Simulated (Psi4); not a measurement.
**MP3/def2-TZVP (core potential) run of ZrO (SMILES [O][Zr])**

Aim: the vertical singlet–triplet gap of ZrO at MP3/def2-TZVP (core potential), from 2 runs. 

The results are computed with Psi4 1.11.

1 further run of the same task is left out (it didn't finish). Runs told in other sessions of the task aren't counted.

### 1 The structure to begin with

The species is ZrO (2 atoms), meant as a singlet with charge 0. SMILES: `[O][Zr]`. Geometry: the measured bond length.

Bond lengths: O1–Zr2 1.712 Å.

### 2 A single-point energy at MP3/def2-TZVP (core potential)

Contents of ozr.xyz:

```xyz
2
OZr
O      0.000000     0.000000     0.000000
Zr     0.000000     0.000000     1.711600
```

Contents of ozr.py:

```python
import psi4

psi4.set_memory(1600000000)
psi4.set_num_threads(1)
psi4.core.set_output_file('psi4.out', False)

with open('ozr.xyz') as f:
    atoms = ''.join(f.readlines()[2:])
geom = psi4.geometry('0 1\n' + atoms + 'symmetry c1')

psi4.set_options(dict(puream=True, e_convergence=1e-09, d_convergence=1e-08, scf_type='pk', num_frozen_docc=1, mp_type='conv'))

E = psi4.energy('mp3/def2-TZVP')
print('E =', round(E, 9))
```

On the command line:

```
$ python ozr.py
```

psi4.out (excerpt; [...] marks lines left out):

```text
[...]
    !!!  WARNING: ECP capability is in beta. Please check occupations closely.  !!!
[...]
  Running in c1 symmetry.
[...]
  Nuclear repulsion =   29.680423127085774
[...]
  Multiplicity = 1
[...]
  Nalpha       = 10
  Nbeta        = 10
[...]
    Number of basis functions: 71
[...]
   @RHF iter   1:  -121.02317734982530   -3.72915e-01   1.22586e-02 DIIS/ADIIS
[...]
   @RHF iter  17:  -121.38769061565192   -6.18172e-12   5.84074e-09 DIIS
[...]
    Orbital Energies [Eh]
    ---------------------
    Doubly Occupied:
       1A    -20.551543     2A     -2.629372     3A     -1.657848
       4A     -1.593495     5A     -1.593495     6A     -1.164256
       7A     -0.504951     8A     -0.494735     9A     -0.494735
      10A     -0.247409
[...]
  @RHF Final Energy:  -121.38769061565192
   => Energetics <=
    Nuclear Repulsion Energy =             29.6804231270857741
    One-Electron Energy =                -240.2725530121187205
    Two-Electron Energy =                  89.2044392693810124
    Total Energy =                       -121.3876906156519198
[...]
 Multipole Moments:
 ------------------------------------------------------------------------------------
     Multipole            Electronic (a.u.)      Nuclear  (a.u.)        Total (a.u.)
 ------------------------------------------------------------------------------------
 L = 1.  Multiply by 2.5417464519 to convert [e a0] to [Debye]
 Dipole X            :         -0.0000000            0.0000000           -0.0000000
 Dipole Y            :          0.0000005            0.0000000            0.0000005
 Dipole Z            :         17.2900610          -16.1050990            1.1849620
 Magnitude           :                                                    1.1849620
[...]
	SCS-MP2 Total Energy (a.u.)        :  -121.91130306036095
	SOS-MP2 Total Energy (a.u.)        :  -121.89614789553163
[...]
	SOS-PI-MP2 Total Energy (a.u.)     :  -121.93525999398391
[...]
	MP2 Total Energy (a.u.)            :  -121.94161339001963
[...]
	SCS-MP3 Total Energy (a.u.)        :  -121.90077840399988
[...]
	MP3 Total Energy (a.u.)            :  -121.89951476457536
[...]
```

The script printed:

```text
E = -121.899514765
```


### 3 The triplet

Contents of calc.in:

```
memory 1600 MB

molecule geom {
  0 3
  O      0.000000     0.000000     0.000000
  Zr     0.000000     0.000000     1.711600
  symmetry c1
}

set {
  reference uhf
  puream true
  e_convergence 1e-09
  d_convergence 1e-08
  scf_type pk
  num_frozen_docc 1
  maxiter 100
  mp_type conv
}

energy('mp3/def2-TZVP')
print_variables()
```

On the command line:

```
$ psi4 calc.in calc.out -n 1
```

calc.out (excerpt; [...] marks lines left out):

```text
[...]
    !!!  WARNING: ECP capability is in beta. Please check occupations closely.  !!!
[...]
  Running in c1 symmetry.
[...]
  Nuclear repulsion =   29.680423127085774
[...]
  Multiplicity = 3
[...]
  Nalpha       = 11
  Nbeta        = 9
[...]
    Number of basis functions: 71
[...]
   @UHF iter   1:  -121.07562651621231   -4.25364e-01   1.18312e-02 ADIIS/DIIS
[...]
   @UHF iter  20:  -121.41329200965944   -1.08145e-11   9.84659e-09 DIIS
[...]
   @S^2 Observed:                2.027036187E+00
[...]
  @UHF Final Energy:  -121.41329200965944
   => Energetics <=
    Nuclear Repulsion Energy =             29.6804231270857741
    One-Electron Energy =                -241.5510722944343058
    Two-Electron Energy =                  90.4573571576890743
    Total Energy =                       -121.4132920096594432
  UHF NO Occupations:
  HONO-2 :    9  A 1.9956172
  HONO-1 :   10  A 1.0000000
  HONO-0 :   11  A 1.0000000
  LUNO+0 :   12  A 0.0043828
  LUNO+1 :   13  A 0.0039648
[...]
 Multipole Moments:
 ------------------------------------------------------------------------------------
     Multipole            Electronic (a.u.)      Nuclear  (a.u.)        Total (a.u.)
 ------------------------------------------------------------------------------------
 L = 1.  Multiply by 2.5417464519 to convert [e a0] to [Debye]
 Dipole X            :         -0.0000018            0.0000000           -0.0000018
 Dipole Y            :         -0.0000039            0.0000000           -0.0000039
 Dipole Z            :         17.8496619          -16.1050990            1.7445629
 Magnitude           :                                                    1.7445629
[...]
	SCS-MP2 Total Energy (a.u.)        :  -121.89157743455600
	SOS-MP2 Total Energy (a.u.)        :  -121.87490381445981
[...]
	SOS-PI-MP2 Total Energy (a.u.)     :  -121.91041241482908
[...]
	MP2 Total Energy (a.u.)            :  -121.92492467474840
[...]
	SCS-MP3 Total Energy (a.u.)        :  -121.88318973859755
[...]
	MP3 Total Energy (a.u.)            :  -121.89137389091461
[...]
```


### 4 What came out

Level: MP3/def2-TZVP (core potential), 1 core orbital frozen.

| quantity | value |
| --- | --- |
| singlet: total energy | -121.89951 Eh |
| singlet: HOMO energy (Hartree–Fock orbitals) | -6.73 eV |
| singlet: LUMO energy (Hartree–Fock orbitals) | 0.32 eV |
| singlet: HOMO–LUMO gap (Hartree–Fock orbitals) | 7.05 eV |
| singlet: correlation energy (1 core orbital frozen) | -511.8 mEh |
| triplet: total energy | -121.89137 Eh |
| triplet: HOMO energy (Hartree–Fock orbitals) (highest over α and β) | -6.65 eV |
| triplet: LUMO energy (Hartree–Fock orbitals) (lowest over α and β) | 0.04 eV |
| triplet: correlation energy (1 core orbital frozen) | -478.1 mEh |
| triplet: ⟨S²⟩ of the reference determinant | 2.027 |
| vertical energy of the triplet above the singlet | 0.222 eV |

In words: At this shape the triplet lies 0.22 eV (21.4 kJ/mol) above the singlet.

Run times: of two timed runs behind this (inputs of 2 atoms), the shorter took 4.5 s of wall time and the longer 8.1 s, on one thread of AMD EPYC 7B13 (Zen 3). The hosts were shared with other jobs, which can slow a run.
